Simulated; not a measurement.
# PbSe (zincblende): phonons and dielectric response

Aim: the lattice vibrations of PbSe (zincblende) at its relaxed cell, and whether any of them is unstable, with its dielectric response. This structure was made by substitution into a known type, so it needn't be the compound's stable form.

Method: DFT PBEsol, scalar-relativistic, plane waves, PAW.

2 further runs of the same task are left out: 2 set aside as unsound or not needed.

### Step 1. Starting point

The structure is cubic, space group F-43m (No. 216). Conventional cell: a = 6.784 Å, b = 6.784 Å, c = 6.784 Å, α = 90.00°, β = 90.00°, γ = 90.00°. Pb (site symmetry -43m) has 4 Se at 2.94 Å in its first shell of neighbours. Se (site symmetry -43m) is surrounded by 4 Pb at 2.94 Å.

As a file:

```xyz
2
Lattice="0.0000 3.3922 3.3922 3.3922 0.0000 3.3922 3.3922 3.3922 0.0000" Properties=species:S:1:pos:R:3 pbc="T T T"
Pb    0.0000    0.0000    0.0000
Se    1.6961    1.6961    1.6961
```

This cell comes from an earlier session at PBEsol: 39.036 Å³/atom at 0.00 GPa, on a 8×8×8 mesh.

### Step 2. Response at Γ by perturbation theory

File input.yaml:

```yaml
crystal:
  lattice:
    - [0.0, 3.392244396, 3.392244396]
    - [3.392244396, 0.0, 3.392244396]
    - [3.392244396, 3.392244396, 0.0]
  atoms:
    - { symbol: Pb, position: [0.0, 0.0, 0.0] }
    - { symbol: Se, position: [0.25, 0.25, 0.25] }
basis:
  ecutwfc: 420
  ecutrho_ratio: 4
kpoints:
  mp_grid: { grid: [8, 8, 8] }
hamiltonian:
  xc: pbesol
scf:
  occupations: { method: fixed }
output: {}
phonons:
  method: dfpt
  dielectric: true
  rigid_motions: translations
```

The run is started by

```sh
dft run input.yaml --threads 4 --pin off --max-ram 8192MiB --backend cpu --events-out ev --progress --plain --runs-dir out
```

Output:

```text
Warning: RAYON_NUM_THREADS=4 ignored (pool sized by the plan → 4); use --threads N
Engine: dft, x86_64-unknown-linux-gnu
Pseudopotentials: kind: paw
Pseudopotential: Pb, paw, valence charge 14, recommended cutoff 420 eV (normal), Pb.paw
Pseudopotential: Se, paw, valence charge 16, recommended cutoff 420 eV (normal), Se.paw
Functional definition: PBEsol
  exchange = pbesol_x
  correlation = pbesol_c
Crystal: 2 atoms, lattice volume = 78.071 Å³
Basis set: ecut = 420 eV, 1471 PW (Γ), exchange–correlation on 72×72×72 points (8 copies of the dense FFT grid, shifted against one another)
Bands: 19, of which v1, the nominal top of the filled ones, is band 15 counted from 1 (14 counted from 0)
Symmetry: 24 space group operations
k-points: 95 of 512 (irreducible under 4 space group operations, time reversal used)
Non-local potential: Pb, projectors of the file, l = 0: 2, l = 1: 2, l = 2: 2, l = 3: 2
Non-local potential: Se, projectors of the file, l = 0: 2, l = 1: 2, l = 2: 3, l = 3: 1
PAW form: soft (Blöchl's): semilocal exchange-correlation on the pseudo side does not see the compensation charge
PAW frozen core: Pb, regenerated for the run's functional, and the local potential with it (the file was generated under x = pbe(κ = 0.804, μ = 0.2195149727645171), c = pbe(β = 0.06672455060314922))
PAW frozen core: Se, regenerated for the run's functional, and the local potential with it (the file was generated under x = pbe(κ = 0.804, μ = 0.2195149727645171), c = pbe(β = 0.06672455060314922))
PAW one-centre angular grid: Pb, 590 points (default); XC on 64 Gauss nodes
PAW one-centre angular grid: Se, 590 points (default); XC on 64 Gauss nodes
Initial density: superposition of atomic densities (neutral atoms: chi_scale 0, normalization atom), corrected by the library's trained network
Initial wavefunctions: pseudopotential atomic-orbital guess
Functional: x = pbesol(κ = 0.804, μ = 0.12345679012345678), c = pbesol(β = 0.046)
SCF iter   1: F=—  HF=-17179.685798 eV  |F-HF|=—  |Δ(HF+E_count)|=         —  Δρ=1.67e-3  dr2=2.83e-3  ethr=1.77e-3  ⟨swp⟩=4.9  Hψ=7340  notcnv=0  defer=163
preconditioner: auto → none  [insulator: Δε(μ)=0.477 eV  Ē_g=14.713 eV  n_scr=14 (ndim 8)  ℏωp=18.8 eV  f_vac=0.200  ε∞_Penn≈2.6]
SCF iter   2: F=—  HF=-17179.683915 eV  |F-HF|=—  |Δ(HF+E_count)|=   1.88e-3  Δρ=6.43e-4  dr2=3.65e-4  ethr=9.45e-6  ⟨swp⟩=3.7  Hψ=4210  notcnv=0  defer=177
SCF iter   3: F=—  HF=-17179.684030 eV  |F-HF|=—  |Δ(HF+E_count)|=   1.15e-4  Δρ=2.80e-4  dr2=9.07e-5  ethr=1.22e-6  ⟨swp⟩=2.1  Hψ=3373  notcnv=0  defer=177
SCF iter   4: F=—  HF=-17179.684086 eV  |F-HF|=—  |Δ(HF+E_count)|=   5.67e-5  Δρ=7.51e-5  dr2=5.37e-6  ethr=3.02e-7  ⟨swp⟩=2.0  Hψ=2417  notcnv=0  defer=159
SCF iter   5: F=—  HF=-17179.684100 eV  |F-HF|=—  |Δ(HF+E_count)|=   1.35e-5  Δρ=2.04e-5  dr2=3.85e-7  ethr=1.79e-8  ⟨swp⟩=2.0  Hψ=2748  notcnv=0  defer=52
SCF iter   6: F=—  HF=-17179.684103 eV  |F-HF|=—  |Δ(HF+E_count)|=   2.69e-6  Δρ=5.01e-6  dr2=2.02e-8  ethr=1.28e-9  ⟨swp⟩=2.0  Hψ=2751  notcnv=0
SCF iter   7: F=—  HF=-17179.684103 eV  |F-HF|=—  |Δ(HF+E_count)|=   5.06e-8  Δρ=1.21e-6  dr2=7.14e-10  ethr=6.73e-11  ⟨swp⟩=2.1  Hψ=2759  notcnv=0
SCF iter   8: F=-17179.684103 eV  HF=-17179.684103 eV  |F-HF|=3.64e-12  |Δ(HF+E_count)|=  8.48e-10  Δρ=1.07e-7  dr2=7.42e-12  ethr=1.00e-12  ⟨swp⟩=9.2  Hψ=11407  notcnv=0
SCF 1 converged in 8 iterations: F = -17179.684103 eV  dr2 = 7.42e-12
NSCF: frozen V_eff on 40 k-points
DFPT response loops at Γ: preconditioner auto → none (the input reference at scf.mixing.eps_inf says where Resta's filter doesn't serve); β = 0.50; Broyden in place of MSR1
── the response to a field inside a basis, on 8×8×8 k-points: an SCF that follows is theirs, and a resumed run solves both again ──
Bands: 16, of which v1, the nominal top of the filled ones, is band 15 counted from 1 (14 counted from 0)
k-points: 60 of 512 (irreducible under 6 space group operations, time reversal used)
Initial density: handed on by an earlier stage of this run
Initial wavefunctions: pseudopotential atomic-orbital guess (no wavefunctions were taken with the density)
Eigensolver: Dense (60 Hₖ)
SCF iter   1: F=—  HF=-17179.680855 eV  |F-HF|=—  |Δ(HF+E_count)|=         —  Δρ=6.60e-5  dr2=7.87e-7  ethr=1.00e-1
preconditioner: auto → none  [insulator: Δε(μ)=0.625 eV  Ē_g=12.863 eV  n_scr=14 (ndim 8)  ℏωp=18.8 eV  f_vac=0.208  ε∞_Penn≈3.1]
SCF iter   2: F=—  HF=-17179.680856 eV  |F-HF|=—  |Δ(HF+E_count)|=   2.91e-7  Δρ=3.34e-5  dr2=2.64e-7  ethr=2.62e-9
SCF iter   3: F=-17179.680856 eV  HF=-17179.680856 eV  |F-HF|=4.14e-8  |Δ(HF+E_count)|=   3.12e-7  Δρ=1.22e-5  dr2=9.54e-8  ethr=8.80e-10
SCF 1 converged in 3 iterations: F = -17179.680856 eV  dr2 = 9.54e-8
DFPT response loops at Γ: mixed as the last ones told, above
SCF converged after 8 iterations
Free energy (F): -17179.684103 eV
Harris-Foulkes:  -17179.684103 eV  (|F-HF|=3.64e-12)
Internal energy: -17179.684103 eV  (E = F + TS)
E sigma→0 (E₀):  -17179.684103 eV
Fermi energy:    5.374313 eV
--- Per-component energies (eV) ---
  E_band       = -530.776675
  E_kinetic    = 405.717329
  E_local      = -4291.691598  (includes V_loc(G=0)·N_el)
  E_nonlocal   = -241.112379
  E_hartree    = 1970.010578
  E_xc         = -322.230817
  E_vxc        = -230.389919  (∫ρ·V_xc dr)
  E_paw        = -12120.962703  (= ΣΔE_a)
  E_vpaw       = -113.320784  (= ΣTr[D̂ρ^β])
  E_aug_tail   = -0.000491  (compensation charges beyond the density's cutoff)
  E_ewald      = -2580.484588
  E_core_change = 1.070567  (= ΣΔE_core)
  E_smearing   = -0.000000  (= −TS)
  E_closure    = 0.000000  (closes the sum)
  Σ components = -17179.684103   (vs F -17179.684103, Δ=0.00e0)
--- Band table (eV; the first three rows and the last of 95) ---
  k-point 0: bands = ["-41.7188", "-41.7188", "-41.7188", "-41.7173", "-41.7173", "-11.4175", "-11.4175", "-11.4175", "-11.3796", "-11.3796", "-7.6230", "-1.0084", "3.6415", "3.6415", "3.6415", "7.4076", "7.4076", "7.4076", "9.9083"]
  k-point 1: bands = ["-41.7188", "-41.7188", "-41.7188", "-41.7173", "-41.7173", "-11.4222", "-11.4159", "-11.4159", "-11.3795", "-11.3795", "-7.5438", "-1.2581", "3.5430", "3.5430", "3.6498", "7.3088", "7.5699", "7.5699", "10.6311"]
  k-point 2: bands = ["-41.7188", "-41.7188", "-41.7188", "-41.7173", "-41.7173", "-11.4334", "-11.4124", "-11.4124", "-11.3790", "-11.3790", "-7.3353", "-1.8312", "3.3333", "3.3333", "3.5334", "7.6456", "7.8967", "7.8967", "11.6010"]
  k-point 94: bands = ["-41.7188", "-41.7188", "-41.7188", "-41.7173", "-41.7173", "-11.4618", "-11.4047", "-11.3961", "-11.3827", "-11.3762", "-6.7238", "-2.9823", "2.0809", "2.1320", "5.3743", "7.4830", "8.0227", "9.8809", "11.1402"]
--- Phonons (Γ-DFPT): 2 representative perturbations + reference, on 95 of 512 k-points (Σ response iterations 6) ---
  k mesh reduced under 4 symmetry operations, with k and −k counted as one. Each operation leaves every solved perturbation unchanged. A smaller set is not considered because the run solves the response to a homogeneous field
  ASR residual: 1.635e-4 → 0.000e0 eV/Å²; symmetrization residual: 1.623e-6 eV/Å²
  ASR residual per site (eV/Å²): 1.63e-4 6.05e-6
  Γ frequencies (cm⁻¹): 0.00 0.00 0.00 123.20 123.20 123.20
  ε∞ (high-frequency dielectric tensor):
        8.524887     0.000000     0.000000
        0.000000     8.524887     0.000000
        0.000000     0.000000     8.524887
  ε⁰ (static dielectric tensor: ions relaxed, cell fixed):
       12.046330     0.000000     0.000000
        0.000000    12.046330    -0.000000
        0.000000    -0.000000    12.046330
  ε⁰ − ε∞ (ionic part):
        3.521444     0.000000    -0.000000
        0.000000     3.521444    -0.000000
       -0.000000    -0.000000     3.521444
  softest optical mode at Γ: 123.20 cm⁻¹; the repairs (sum rule, projections) moved no ω² at Γ by more than (0.50 cm⁻¹)²
  Born effective charges Z* (e; rows j = field, columns β = displacement):
    site 0:
         2.20198   -0.00000    0.00000
         0.00000    2.20198    0.00000
        -0.00000    0.00000    2.20198
    site 1:
        -2.20198    0.00000   -0.00000
        -0.00000   -2.20198   -0.00000
         0.00000   -0.00000   -2.20198
  Z* charge neutrality: 5.142e-4 e pre-enforcement
  solved inside a basis spanned on kpoints, on 8×8×8 k-points, its susceptibility summed on 12×12×12: ε∞ is read to err by 2.4e-2, Z* by 1.7e-2 e (field_mesh: kpoints solves on kpoints); Z* is corrected for what the basis lacks
  optical modes at Γ without the LO–TO term, one row a degenerate level:
      ω (cm⁻¹)  modes    IR ((D/Å)²/amu)
        123.20      3             5.8692
  optical modes at Γ + LO–TO along q̂ = [1.0000, 0.0000, 0.0000]:
      ω (cm⁻¹)  modes    IR ((D/Å)²/amu)
        123.20      2             3.9128
        146.45      1             1.9564
  optical modes at Γ + LO–TO along q̂ = [0.0000, 1.0000, 0.0000]:
      ω (cm⁻¹)  modes    IR ((D/Å)²/amu)
        123.20      2             3.9128
        146.45      1             1.9564
  optical modes at Γ + LO–TO along q̂ = [0.0000, 0.0000, 1.0000]:
      ω (cm⁻¹)  modes    IR ((D/Å)²/amu)
        123.20      2             3.9128
        146.45      1             1.9564
```

It took 18 s on 4 threads of Intel Xeon 6975P-C (Granite Rapids), shared host; peak memory 0.93 GiB.

### Step 3. The dielectric function

input.yaml, as its differences from that of step 2:

```diff
@@ -16,7 +16,9 @@
 scf:
-  occupations: { method: fixed }
-output: {}
-phonons:
-  method: dfpt
-  dielectric: true
-  rigid_motions: translations
+  occupations: { method: gaussian, width: 0.05 }
+  n_extra_bands: 20
+output:
+  forces: true
+  stress: true
+  eigenvalues: true
+  optics: { de: 0.05 }
+  efg: {}
```

The run is started by

```sh
dft run input.yaml --threads 4 --pin off --max-ram 8192MiB --backend cpu --events-out ev --progress --plain --runs-dir out
```

Output:

```text
Warning: RAYON_NUM_THREADS=4 ignored (pool sized by the plan → 4); use --threads N
scf.n_extra_bands = 20 over 15 filled bands (N_el = 30.0): the run solves 35 bands
Pb: output.efg is read without spin–orbit coupling, which moves field gradients at and beside such atoms by some per cent and up to a factor of two; PAW files take it under magnetization.noncollinear and magnetization.spin_orbit
Engine: dft, x86_64-unknown-linux-gnu
Pseudopotentials: kind: paw
Pseudopotential: Pb, paw, valence charge 14, recommended cutoff 420 eV (normal), Pb.paw
Pseudopotential: Se, paw, valence charge 16, recommended cutoff 420 eV (normal), Se.paw
Functional definition: PBEsol
  exchange = pbesol_x
  correlation = pbesol_c
Crystal: 2 atoms, lattice volume = 78.071 Å³
Basis set: ecut = 420 eV, 1471 PW (Γ), exchange–correlation on 72×72×72 points (8 copies of the dense FFT grid, shifted against one another)
Bands: 35, of which v1, the nominal top of the filled ones, is band 15 counted from 1 (14 counted from 0)
Symmetry: 24 space group operations
Space group: F-43m (ITA 216), of the structure as read, at distance tolerance 4.3e-5 Å
k-points: 29 of 512 (time reversal used)
Non-local potential: Pb, projectors of the file, l = 0: 2, l = 1: 2, l = 2: 2, l = 3: 2
Non-local potential: Se, projectors of the file, l = 0: 2, l = 1: 2, l = 2: 3, l = 3: 1
PAW form: soft (Blöchl's): semilocal exchange-correlation on the pseudo side does not see the compensation charge
PAW frozen core: Pb, regenerated for the run's functional, and the local potential with it (the file was generated under x = pbe(κ = 0.804, μ = 0.2195149727645171), c = pbe(β = 0.06672455060314922))
PAW frozen core: Se, regenerated for the run's functional, and the local potential with it (the file was generated under x = pbe(κ = 0.804, μ = 0.2195149727645171), c = pbe(β = 0.06672455060314922))
PAW one-centre angular grid: Pb, 590 points (default); XC on 64 Gauss nodes
PAW one-centre angular grid: Se, 590 points (default); XC on 64 Gauss nodes
Initial density: superposition of atomic densities (neutral atoms: chi_scale 0, normalization atom), corrected by the library's trained network
Initial wavefunctions: pseudopotential atomic-orbital guess
Functional: x = pbesol(κ = 0.804, μ = 0.12345679012345678), c = pbesol(β = 0.046)
SCF iter   1: F=—  HF=-17179.685259 eV  |F-HF|=—  |Δ(HF+E_count)|=         —  Δρ=1.65e-3  dr2=2.76e-3  ethr=1.77e-3  ⟨swp⟩=6.1  Hψ=5027  notcnv=0  defer=209
preconditioner: auto → none  [insulator: Δε(μ)=0.477 eV  Ē_g=23.152 eV  σ=0.050 eV  W_gap=1.00  n_scr=14 (ndim 8)  ℏωp=18.8 eV  f_vac=0.200  D(μ)=0.00/eV (n_scr^D=0)  ε∞_Penn≈1.7]
SCF iter   2: F=—  HF=-17179.683928 eV  |F-HF|=—  |Δ(HF+E_count)|=   1.33e-3  Δρ=6.66e-4  dr2=3.90e-4  ethr=9.20e-6  ⟨swp⟩=3.0  Hψ=1775  notcnv=0  defer=338
SCF iter   3: F=—  HF=-17179.684029 eV  |F-HF|=—  |Δ(HF+E_count)|=   1.02e-4  Δρ=2.89e-4  dr2=9.68e-5  ethr=1.30e-6  ⟨swp⟩=2.0  Hψ=1030  notcnv=0  defer=338
SCF iter   4: F=—  HF=-17179.684085 eV  |F-HF|=—  |Δ(HF+E_count)|=   5.54e-5  Δρ=7.49e-5  dr2=5.41e-6  ethr=3.23e-7  ⟨swp⟩=2.0  Hψ=746  notcnv=0  defer=338
SCF iter   5: F=—  HF=-17179.684097 eV  |F-HF|=—  |Δ(HF+E_count)|=   1.17e-5  Δρ=2.24e-5  dr2=4.66e-7  ethr=1.80e-8  ⟨swp⟩=2.0  Hψ=895  notcnv=0  defer=338
SCF iter   6: F=—  HF=-17179.684103 eV  |F-HF|=—  |Δ(HF+E_count)|=   6.15e-6  Δρ=6.31e-6  dr2=2.69e-8  ethr=1.55e-9  ⟨swp⟩=2.0  Hψ=895  notcnv=0  defer=338
SCF iter   7: F=—  HF=-17179.684103 eV  |F-HF|=—  |Δ(HF+E_count)|=   2.95e-8  Δρ=1.83e-6  dr2=1.87e-9  ethr=8.95e-11  ⟨swp⟩=2.0  Hψ=895  notcnv=0  defer=338
SCF iter   8: F=—  HF=-17179.684103 eV  |F-HF|=—  |Δ(HF+E_count)|=  7.42e-10  Δρ=1.95e-7  dr2=2.56e-11  ethr=6.23e-12  ⟨swp⟩=2.0  Hψ=892  notcnv=0  defer=338
SCF iter   9: F=-17179.684103 eV  HF=-17179.684103 eV  |F-HF|=0.00e0  |Δ(HF+E_count)|=    0.00e0  Δρ=2.14e-8  dr2=3.88e-13  ethr=1.00e-12  ⟨swp⟩=12.9  Hψ=6524  notcnv=0
SCF 1 converged in 9 iterations: F = -17179.684103 eV  dr2 = 3.88e-13
Optics k sum: 0 of 29 k-points
[...]
SCF converged after 9 iterations
Free energy (F): -17179.684103 eV
Harris-Foulkes:  -17179.684103 eV  (|F-HF|=0.00e0)
Internal energy: -17179.684103 eV  (E = F + TS)
E sigma→0 (E₀):  -17179.684103 eV
Fermi energy:    5.610824 eV
--- Per-component energies (eV) ---
  E_band       = -530.776696
  E_kinetic    = 405.717322
  E_local      = -4291.691638  (includes V_loc(G=0)·N_el)
  E_nonlocal   = -241.112348
  E_hartree    = 1970.010608
  E_xc         = -322.230813
  E_vxc        = -230.389913  (∫ρ·V_xc dr)
  E_paw        = -12120.962721  (= ΣΔE_a)
  E_vpaw       = -113.320819  (= ΣTr[D̂ρ^β])
  E_aug_tail   = -0.000491  (compensation charges beyond the density's cutoff)
  E_ewald      = -2580.484588
  E_core_change = 1.070567  (= ΣΔE_core)
  E_smearing   = -0.000000  (= −TS)
  E_closure    = 0.000000  (closes the sum)
  Σ components = -17179.684103   (vs F -17179.684103, Δ=0.00e0)
--- Forces (eV/Å), atoms counted from 1 ---
  atom   1  Pb    -0.00000000     0.00000000    -0.00000000
  atom   2  Se     0.00000000    -0.00000000     0.00000000
  max |Σ_I F_I| component: 3.52e-16 eV/Å
--- Stress (GPa, compression-positive) ---
       -0.002833      -0.000000      -0.000000
        0.000000      -0.002833       0.000000
       -0.000000       0.000000      -0.002833
  P = ⅓ Tr σ = -0.0028 GPa (-0.028 kbar)
--- PAW observables at the nuclei: V_zz in 10²¹ V/m², potentials from the cell's mean, atoms counted from 1 ---
  atom   1  Pb V_zz =    -0.000000   η = 0.0000   by run symmetry: forbidden
            electrostatic potential = -17474.053465 V   contact ρ = none
  atom   2  Se V_zz =    +0.000000   η = 0.0000   by run symmetry: forbidden
            electrostatic potential = -4708.587311 V   contact ρ = none
--- Band table (eV; the first three rows and the last of 29) ---
  k-point 0: bands = ["-41.7188", "-41.7188", "-41.7188", "-41.7173", "-41.7173", "-11.4175", "-11.4175", "-11.4175", "-11.3796", "-11.3796", "-7.6230", "-1.0084", "3.6415", "3.6415", "3.6415", "7.4076", "7.4076", "7.4076", "9.9083", "13.5460", "13.5460", "14.2785", "14.2785", "14.2785", "16.1771", "21.2848", "21.2848", "21.2848", "23.6264", "23.6264", "23.6264", "24.0745", "24.0745", "24.0745", "25.6293"]
  k-point 1: bands = ["-41.7188", "-41.7188", "-41.7188", "-41.7173", "-41.7173", "-11.4222", "-11.4159", "-11.4159", "-11.3795", "-11.3795", "-7.5438", "-1.2581", "3.5430", "3.5430", "3.6498", "7.3088", "7.5699", "7.5699", "10.6311", "12.9450", "12.9450", "13.7915", "15.3363", "15.3363", "17.1751", "19.6222", "20.4223", "20.4223", "22.7305", "22.7305", "23.7116", "24.7139", "24.7139", "24.8122", "26.8831"]
  k-point 2: bands = ["-41.7188", "-41.7188", "-41.7188", "-41.7173", "-41.7173", "-11.4334", "-11.4124", "-11.4124", "-11.3790", "-11.3790", "-7.3353", "-1.8312", "3.3333", "3.3333", "3.5334", "7.6456", "7.8967", "7.8967", "11.6010", "12.6743", "12.6743", "13.7724", "17.0224", "17.0224", "17.3532", "18.4410", "18.4410", "19.1305", "22.7738", "22.7738", "23.9383", "24.8821", "24.8899", "24.8899", "26.2824"]
  k-point 28: bands = ["-41.7188", "-41.7188", "-41.7188", "-41.7173", "-41.7173", "-11.4618", "-11.4047", "-11.3961", "-11.3827", "-11.3762", "-6.7238", "-2.9823", "2.0809", "2.1320", "5.3743", "7.4830", "8.0227", "9.8809", "11.1402", "13.6301", "14.5360", "14.6714", "17.2586", "17.8826", "17.9678", "18.2240", "19.0353", "20.1931", "20.3562", "21.4427", "23.0953", "23.1679", "23.3142", "23.9585", "24.2418"]
```

Wall time 4.7 s (4 threads of Intel Xeon 6975P-C (Granite Rapids), shared host); peak memory 0.8 GiB.

The dielectric function (isotropic):

| energy (eV) | ε2 xx | ε1 xx |
| --- | --- | --- |
| 0.00 | 0.00 | 9.65 |
| 0.25 | 0.00 | 9.73 |
| 0.50 | 0.00 | 10.00 |
| 0.75 | 0.00 | 10.57 |
| 1.00 | 0.23 | 12.18 |
| 1.25 | 3.62 | 12.78 |
| 1.50 | 4.75 | 10.90 |
| 1.75 | 4.83 | 9.96 |
| 2.00 | 5.06 | 9.64 |
| 2.25 | 5.30 | 8.66 |
| 2.50 | 4.64 | 8.56 |
| 2.75 | 4.38 | 9.27 |
| 3.00 | 4.66 | 10.50 |
| 3.25 | 6.12 | 12.33 |
| 3.50 | 11.39 | 13.62 |
| 3.75 | 13.07 | 10.44 |
| 4.00 | 16.43 | 8.77 |
| 4.25 | 19.58 | 1.75 |
| 4.50 | 17.11 | -1.87 |
| 4.75 | 11.47 | -6.82 |
| 5.00 | 8.71 | -7.13 |
| 5.25 | 5.51 | -4.91 |
| 5.50 | 4.83 | -4.05 |
| 5.75 | 3.48 | -3.72 |
| 6.00 | 3.08 | -2.10 |
| 6.25 | 4.17 | -2.34 |
| 6.50 | 2.72 | -2.83 |
| 6.75 | 1.98 | -2.29 |
| 7.00 | 1.53 | -1.72 |
| 7.25 | 1.27 | -1.19 |
| 7.50 | 1.08 | -0.65 |
| 7.75 | 1.03 | -0.06 |
| 8.00 | 1.00 | 0.67 |
| 8.25 | 2.40 | 1.49 |
| 8.50 | 3.47 | 0.42 |
| 8.75 | 2.92 | -0.63 |
| 9.00 | 2.36 | -1.00 |
| 9.25 | 1.61 | -0.87 |
| 9.50 | 1.48 | -0.31 |
| 9.75 | 1.84 | -0.12 |
| 10.00 | 1.90 | -0.29 |
| 10.25 | 1.76 | -0.57 |
| 10.50 | 1.72 | -0.70 |

[end of part 1 of 2]
